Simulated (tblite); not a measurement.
**C2H6OSi (SMILES C1C[SiH2]O1): GFN2-xTB**

Aim: the vertical ionisation energy of C2H6OSi at GFN2-xTB, from 2 runs. Input form: an ASE script.

The results are computed with tblite 0.8.0.

23 further runs of the same task are left out: 23 set aside as unsound or not needed.

## (1) The structure to begin with

The species is C2H6OSi (10 atoms), meant as a singlet with charge 0. SMILES: `C1C[SiH2]O1`. The coordinates come from a GFN2-xTB relaxation.

Bond lengths: C1–C2 1.530 Å, C2–Si3 1.911 Å, C1–O4 1.433 Å, Si3–O4 1.657 Å, C1–H5 1.090 Å, C1–H6 1.091 Å, C2–H7 1.085 Å, C2–H8 1.085 Å, Si3–H9 1.458 Å, Si3–H10 1.458 Å. Some angles: C1–C2–Si3 83.9°, C2–C1–O4 100.3°, C2–Si3–O4 78.9°, C1–O4–Si3 96.9°, C1–C2–H7 113.5°, C1–C2–H8 113.5°, Si3–C2–H7 117.7°, Si3–C2–H8 117.8°, C2–C1–H5 114.4°, C2–C1–H6 114.4°.

## (2) Energy and gradient at GFN2-xTB

Contents of run.py:

```python
import json
import numpy as np
from ase import Atoms
from tblite.ase import TBLite
from ase.units import Hartree
from ase.units import Debye

system = Atoms(
    symbols=["C", "C", "Si", "O", "H", "H", "H", "H", "H", "H"],
    positions=[
        [-0.823480, 0.544430, -0.535550],
        [-0.353830, -0.842330, -0.090830],
        [1.135080, 0.116910, 0.625520],
        [0.249800, 1.351660, -0.034760],
        [-0.890900, 0.671270, -1.616530],
        [-1.757880, 0.871710, -0.077200],
        [-0.166360, -1.520550, -0.917010],
        [-1.028850, -1.324040, 0.608800],
        [1.218570, 0.202660, 2.078760],
        [2.417850, -0.071710, -0.041210],
    ],
)
start = system.get_positions()

system.calc = TBLite(method="GFN2-xTB", accuracy=0.1, spin_polarization=1.0)
print(f"E: {system.get_potential_energy() / Hartree:.6f} Eh")
print(f"Dipole: {np.linalg.norm(system.get_dipole_moment()) / Debye:.4f} D")
for a, q in zip(system, system.get_charges()):
    print(f"{a.symbol}{a.index + 1} {q:+.4f}")
print("Forces (eV/angstrom):")
for a, F in zip(system, system.get_forces()):
    print(f"{a.symbol:<2} {F[0]:11.6f} {F[1]:11.6f} {F[2]:11.6f}")
json.dump(dict(energy=system.get_potential_energy(), forces=system.get_forces().tolist(), dipole=system.get_dipole_moment().tolist(), charges=system.get_charges().tolist(),
               symbols=system.get_chemical_symbols(), start=start.tolist(), final=system.positions.tolist()), open("results.json", "w"))
```

The run is started by

```console
$ python run.py
```

Output:

```text
------------------------------------------------------------
  cycle        total energy    energy error   density error
------------------------------------------------------------
      1     -12.90990529781  -1.3038825E+01   2.2715623E-01
      2     -13.12929856739  -2.1939327E-01   7.1589408E-02
      3     -13.13872676225  -9.4281949E-03   7.1919981E-02
      4     -13.14972725475  -1.1000493E-02   3.9468273E-02
      5     -13.14963605787   9.1196878E-05   1.6279107E-02
      6     -13.15054922701  -9.1316914E-04   5.6986616E-03
      7     -13.15067741246  -1.2818545E-04   1.7480093E-03
      8     -13.15068821479  -1.0802326E-05   7.6176773E-04
      9     -13.15068801185   2.0293881E-07   6.2385549E-04
     10     -13.15068980348  -1.7916319E-06   3.3534488E-04
     11     -13.15069051357  -7.1009396E-07   2.6336365E-05
     12     -13.15069051815  -4.5725113E-09   5.2955103E-06
     13     -13.15069051817  -2.4591884E-11   2.5950270E-06
     14     -13.15069051818  -6.9988459E-12   1.0623781E-06
------------------------------------------------------------

 total:                                   0.014 sec
E: -13.150691 Eh
Dipole: 1.3421 D
C1 +0.0793
C2 -0.1760
Si3 +0.5449
O4 -0.3979
H5 +0.0237
H6 +0.0236
H7 +0.0211
H8 +0.0212
H9 -0.0701
H10 -0.0700
Forces (eV/angstrom):
C     0.004654   -0.007057    0.022989
C     0.006710    0.008750   -0.006498
Si   -0.003680   -0.008173    0.005753
O    -0.004295   -0.001458   -0.007701
H     0.003220    0.003951   -0.015231
H    -0.001684   -0.002869    0.000810
H    -0.001893    0.003554    0.002289
H    -0.001274    0.001349    0.002258
H     0.001320    0.000789   -0.006147
H    -0.003080    0.001163    0.001479
```

It took 0.37 s on 1 thread of Intel Xeon at 2.50GHz (Skylake/Cascade Lake), shared host.

## (3) The doublet cation

Contents of start.xyz:

```xyz
10

C     -0.823480     0.544430    -0.535550
C     -0.353830    -0.842330    -0.090830
Si     1.135080     0.116910     0.625520
O      0.249800     1.351660    -0.034760
H     -0.890900     0.671270    -1.616530
H     -1.757880     0.871710    -0.077200
H     -0.166360    -1.520550    -0.917010
H     -1.028850    -1.324040     0.608800
H      1.218570     0.202660     2.078760
H      2.417850    -0.071710    -0.041210
```

Contents of script.py:

```python
import json
import numpy as np
from ase.io import read
from tblite.ase import TBLite
from ase.units import Hartree
from ase.units import Debye

atoms = read("start.xyz")
start = atoms.get_positions()

atoms.calc = TBLite(
    method="GFN2-xTB",
    charge=1,
    multiplicity=2,
    accuracy=0.1,
    spin_polarization=1.0,
    verbosity=0,
)
print(f"E: {atoms.get_potential_energy() / Hartree:.6f} Eh")
print(f"Dipole: {np.linalg.norm(atoms.get_dipole_moment()) / Debye:.4f} D")
for a, q in zip(atoms, atoms.get_charges()):
    print(f"{a.symbol}{a.index + 1} {q:+.4f}")
print("Forces (eV/angstrom):")
for a, F in zip(atoms, atoms.get_forces()):
    print(f"{a.symbol:<2} {F[0]:11.6f} {F[1]:11.6f} {F[2]:11.6f}")
json.dump(dict(energy=atoms.get_potential_energy(), forces=atoms.get_forces().tolist(), dipole=atoms.get_dipole_moment().tolist(), charges=atoms.get_charges().tolist(),
               symbols=atoms.get_chemical_symbols(), start=start.tolist(), final=atoms.positions.tolist()), open("results.json", "w"))
```

The run is started by

```console
$ python script.py
```

Output:

```text
E: -12.638715 Eh
Dipole: 2.3350 D
C1 +0.0528
C2 -0.1358
Si3 +0.6263
O4 -0.2625
H5 +0.1457
H6 +0.1453
H7 +0.1299
H8 +0.1296
H9 +0.0849
H10 +0.0839
Forces (eV/angstrom):
C     0.471022   -0.198589    0.321401
C    -1.417944    0.028045   -0.808917
Si    1.177895    0.896595    0.542206
O    -0.231139   -0.602433   -0.061079
H    -0.058709    0.088887   -0.144637
H    -0.133807    0.100462   -0.005724
H     0.239528   -0.096163    0.009921
H     0.113935   -0.072292    0.216606
H    -0.183830   -0.050085    0.145267
H     0.023050   -0.094426   -0.215045
```

Run time: 1.3 s. Hardware: 1 thread of Intel Xeon at 2.50GHz (Skylake/Cascade Lake), shared host; peak memory 0.087 GiB.

## (4) Outcome

At GFN2-xTB:

| quantity | value |
| --- | --- |
| singlet C2H6OSi: total energy | -13.15069 Eh |
| singlet C2H6OSi: dipole moment | 1.34 D |
| singlet C2H6OSi: largest force on an atom | 0.024 eV/Å |
| doublet cation: total energy | -12.63871 Eh |
| doublet cation: largest force on an atom | 1.633 eV/Å |
| vertical ionisation energy (to the doublet cation) | 13.932 eV |

**Reading.** Removing an electron at fixed nuclei costs 13.93 eV (321 kcal/mol). xTB total energies overstate such differences by several eV unless an empirical shift is taken off; none is applied here. Mulliken charges (singlet C2H6OSi) run from -0.40 on O4 to +0.54 on Si3.
